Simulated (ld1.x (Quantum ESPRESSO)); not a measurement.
# Pseudopotential generation for iron: TM, PBEsol

Aim: build the potential from the settings below, then test how well it stands in for the atom: other configurations, scattering, ghost states and the plane-wave cutoff that it needs.

Method: ld1.x (Quantum ESPRESSO) 7.5, PBEsol, non-relativistic.

### 1 The design

The settings as typed:

* element: iron (Fe, Z = 26)
* type: norm-conserving Troullier–Martins (Kleinman–Bylander form)
* frozen core: [Ne] 3s2
* valence charge: 14
* reference configuration: 3p6 3d6 4s2 4p0
* partial waves: 4s (bound): rc 2.50 bohr; 3p (bound): rc 1.40 bohr; 3d (bound): rc 1.35 bohr
* local potential: the d channel
* core correction: a·sin(br)/r model core inside 0.70 bohr

The outer shells as boxes (Hund's rule for the drawing; the calculation is spin-unpolarised):

```
[Ne] core
3s [↑↓]
3p [↑↓][↑↓][↑↓]
3d [↑↓][↑ ][↑ ][↑ ][↑ ]
4s [↑↓]
4p [  ][  ][  ]
```

An earlier all-electron run gives the scale for the radii.

All-electron outer shells of the reference configuration (PBEsol, non-relativistic, ld1.x):

```csv
shell,level (eV),outermost node (bohr),outermost maximum (bohr)
2p,-695.30,–,0.18
3s,-91.69,0.33,0.71
3p,-59.51,0.30,0.72
3d,-7.80,–,0.71
4s,-5.22,1.02,2.44
4p,-1.33,1.11,3.29
```

### 2 Generating the potential

Contents of Fe.in:

```
 &input
   title='Fe', zed=26., rel=0, dft='PBESOL', iswitch=3,
   config='[Ar] 3d6 4s2 4p0',
   nld=3, rlderiv=2.70, eminld=-6.0, emaxld=5.0, deld=0.02
 /
 &inputp
   pseudotype=2, tm=.true., lloc=2,
   nlcc=.true., rcore=0.70,
   file_pseudopw='Fe.UPF', file_wfcaegen='ae.wfc', file_wfcncgen='nc.wfc', file_beta='beta', file_chi='chi'
 /
3
4S  1  0   2.00   0.00  2.50  2.50  0.0
3P  2  1   6.00   0.00  1.40  1.40  0.0
3D  3  2   6.00   0.00  1.35  1.35  0.0
 &test
   configts(1)='3p6 3d6 4s2 4p0'
 /
```

Run with:

```bash
$ ld1.x < Fe.in > Fe.out
```

What the program wrote to Fe.out (without the banner and most projector matrices):

```text
     Program LD1 v.7.5
     --------------------------- All-electron run ----------------------------

     Fe

     atomic number is 26.00
     dft =PBESOL   lsd =0 sic =0 latt =0  beta=0.20 tr2=1.0E-14
     Exchange-correlation= PBESOL
                           (   1   4  10   8   0   0   0)
     mesh =1191 r(mesh) = 101.18024 a.u. xmin = -7.00 dx = 0.01250
     1 Ry =  13.60569312 eV

     n l     nl                  e(Ry)          e(Ha)          e(eV)
     1 0     1S 1( 2.00)      -509.0579      -254.5289     -6926.0855
     2 0     2S 1( 2.00)       -59.1965       -29.5982      -805.4094
     2 1     2P 1( 6.00)       -51.1039       -25.5520      -695.3047
     3 0     3S 1( 2.00)        -6.7393        -3.3697       -91.6932
     3 1     3P 1( 6.00)        -4.3742        -2.1871       -59.5140
     3 2     3D 1( 6.00)        -0.5733        -0.2867        -7.8002
     4 0     4S 1( 2.00)        -0.3836        -0.1918        -5.2186
     4 1     4P 1( 0.00)        -0.0976        -0.0488        -1.3277

     final scf error:  9.3E-15 reached in  28 iterations

     Etot =   -2524.260265 Ry,   -1262.130132 Ha,  -34344.310526 eV

     Ekin =    2522.009652 Ry,    1261.004826 Ha,   34313.689377 eV
     Encl =   -6009.020677 Ry,   -3004.510338 Ha,  -81756.891295 eV
     Eh   =    1070.582216 Ry,     535.291108 Ha,   14566.013089 eV
     Exc  =    -107.831456 Ry,     -53.915728 Ha,   -1467.121698 eV

     normalization and overlap integrals

     s(1S/1S) =  1.000000  <r> =   0.0592  <r2> =    0.0047  r(max) =   0.0389
     s(2S/2S) =  1.000000  <r> =   0.2703  <r2> =    0.0862  r(max) =   0.2241
     s(2P/2P) =  1.000000  <r> =   0.2369  <r2> =    0.0689  r(max) =   0.1812
     s(3S/3S) =  1.000000  <r> =   0.8202  <r2> =    0.7770  r(max) =   0.7078
     s(3P/3P) =  1.000000  <r> =   0.8618  <r2> =    0.8769  r(max) =   0.7167
     s(3D/3D) =  1.000000  <r> =   1.1329  <r2> =    1.7360  r(max) =   0.7078
     s(4S/4S) =  1.000000  <r> =   3.0117  <r2> =   10.5582  r(max) =   2.4398
     s(4P/4P) =  1.000000  <r> =   4.4139  <r2> =   23.5405  r(max) =   3.2933

     ------------------------ End of All-electron run ------------------------

     --------------------- Generating NC pseudopotential ---------------------

      Generating local pot.: lloc=2, matching radius rcloc =   1.3500

      Computing core charge for nlcc:

       r > 0.71 : true rho core
       r < 0.71 : rho core = a sin(br)/r    a=   5.71  b=   3.11

      Integrated core pseudo-charge :   2.50

      Wfc   4S  rcut= 2.502  Using Troullier-Martins method

      Wfc   3P  rcut= 1.408  Using Troullier-Martins method

     ------------------- End of pseudopotential generation -------------------

     [... the all-electron block is printed once more ...]


     Computing logarithmic derivative in   2.71332
     Computing logarithmic derivative in   2.71332
     Computing the partial wave expansion
     R is outside the sphere for l=    0 j= 0.00
     R is outside the sphere for l=    1 j= 0.00
       no projector for channel:   2

     ---------------------- Testing the pseudopotential ----------------------

     Fe

     atomic number is 26.00   valence charge is 14.00
     dft =PBESOL   lsd =0 sic =0 latt =0  beta=0.20 tr2=1.0E-14
     mesh =1191 r(mesh) = 101.18024 xmin = -7.00 dx = 0.01250

     n l     nl             e AE (Ry)        e PS (Ry)    De AE-PS (Ry)
     2 1     3P   1( 6.00)       -4.37420       -4.37420       -0.00000
     3 2     3D   1( 6.00)       -0.57331       -0.57331       -0.00000
     1 0     4S   1( 2.00)       -0.38356       -0.38356       -0.00000
     3 1     4P   1( 0.00)       -0.09758       -0.09370       -0.00388

     eps = 3.9E-15  iter = 13

     Etot =   -2524.260265 Ry,   -1262.130132 Ha,  -34344.310526 eV
     Etotps =  -181.033560 Ry,     -90.516780 Ha,   -2463.087064 eV

     Ekin =     117.404964 Ry,      58.702482 Ha,    1597.375909 eV
     Encl =    -452.455811 Ry,    -226.227906 Ha,   -6155.974919 eV
     Ehrt =     152.215610 Ry,      76.107805 Ha,    2070.998872 eV
     Ecxc =     -26.613455 Ry,     -13.306728 Ha,    -362.094505 eV
     (Ecc =      -3.182169 Ry,      -1.591084 Ha,     -43.295613 eV)
     Epseu=      28.415133 Ry,      14.207566 Ha,     386.607579 eV

     ---------------------- End of pseudopotential test ----------------------
```

Run time: 1.2 s. Hardware: 1 thread, shared host. (Generation and the later configuration tests together.)

All-electron and pseudo partial waves u(r) = r·R(r), from the program's wave files:

```csv
r (bohr),4s AE,4s PS,3p AE,3p PS
0.125,0.1141,0.0171,-0.5962,0.0919
0.250,0.1140,0.0350,-0.2670,0.3365
0.375,-0.0853,0.0544,0.4031,0.6510
0.500,-0.2320,0.0761,0.8923,0.9335
0.625,-0.2706,0.1009,1.1214,1.1067
0.750,-0.2245,0.1298,1.1569,1.1468
0.875,-0.1299,0.1636,1.0810,1.0807
1.000,-0.0150,0.2027,0.9539,0.9558
1.125,0.1021,0.2475,0.8121,0.8128
1.250,0.2114,0.2974,0.6751,0.6751
1.375,0.3081,0.3510,0.5520,0.5520
1.500,0.3904,0.4062,0.4460,0.4460
1.625,0.4581,0.4599,0.3573,0.3573
1.750,0.5123,0.5089,0.2844,0.2844
1.875,0.5541,0.5506,0.2253,0.2253
2.000,0.5850,0.5829,0.1778,0.1778
2.125,0.6064,0.6056,0.1399,0.1399
2.250,0.6195,0.6194,0.1098,0.1098
2.375,0.6257,0.6257,0.0860,0.0860
2.500,0.6259,0.6259,0.0673,0.0673
2.625,0.6210,0.6210,0.0525,0.0525
2.750,0.6120,0.6120,0.0410,0.0410
2.875,0.5996,0.5996,0.0319,0.0319
3.000,0.5844,0.5844,0.0249,0.0249
3.125,0.5671,0.5671,0.0193,0.0193
3.250,0.5480,0.5480,0.0150,0.0150
```

[end of part 1 of 2]
